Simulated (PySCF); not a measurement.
# C7H9N: the cost of one run

Computed with PySCF 2.14.0 and routines of our own; the level stands in each step. Atoms count from 0.

## 1. The starting structure

17 atoms, charge 1, multiplicity 2; geometry from: GFN2-xTB.

## 2. Open-shell or spin-flip excitations: unrestricted TDA CAM-B3LYP/def2-SVP

Job settings and geometry (Å):

```
{"job": {"kind": "uabs", "xc": "CAM-B3LYP", "basis": "def2-SVP", "nstates": 10, "tda": true}, "charge": 1, "multiplicity": 2}
C      2.327706    -0.710782     0.656017
C      1.026566    -0.156622     0.206841
C      1.002208     1.095974    -0.455036
C     -0.195392     1.662755    -0.899669
C     -1.382445     1.008655    -0.698512
C     -1.388683    -0.258868    -0.032154
N     -2.537980    -0.896934     0.163748
C     -0.163424    -0.816205     0.409108
H      3.008156    -0.805457    -0.190508
H      2.801668    -0.028026     1.361886
H      2.212249    -1.681692     1.128102
H      1.933792     1.618431    -0.616422
H     -0.179967     2.617724    -1.401427
H     -2.317453     1.431041    -1.033385
H     -2.562726    -1.792111     0.633225
H     -3.414189    -0.503094    -0.151561
H     -0.177084    -1.772758     0.909837
```

With the program's defaults for keys left out, this is: unrestricted TDA CAM-B3LYP/def2-SVP, vertical, gas phase, core orbitals frozen in the response.

Run with:

```bash
> OMP_NUM_THREADS=1 python excited_run.py task.json out
```

This one command runs all jobs of the session in turn.

Q: Estimate the wall time and peak memory of this first job on 1 thread of Arm Neoverse V1, shared host.

About 83 s, with a peak of 0.67 GiB.
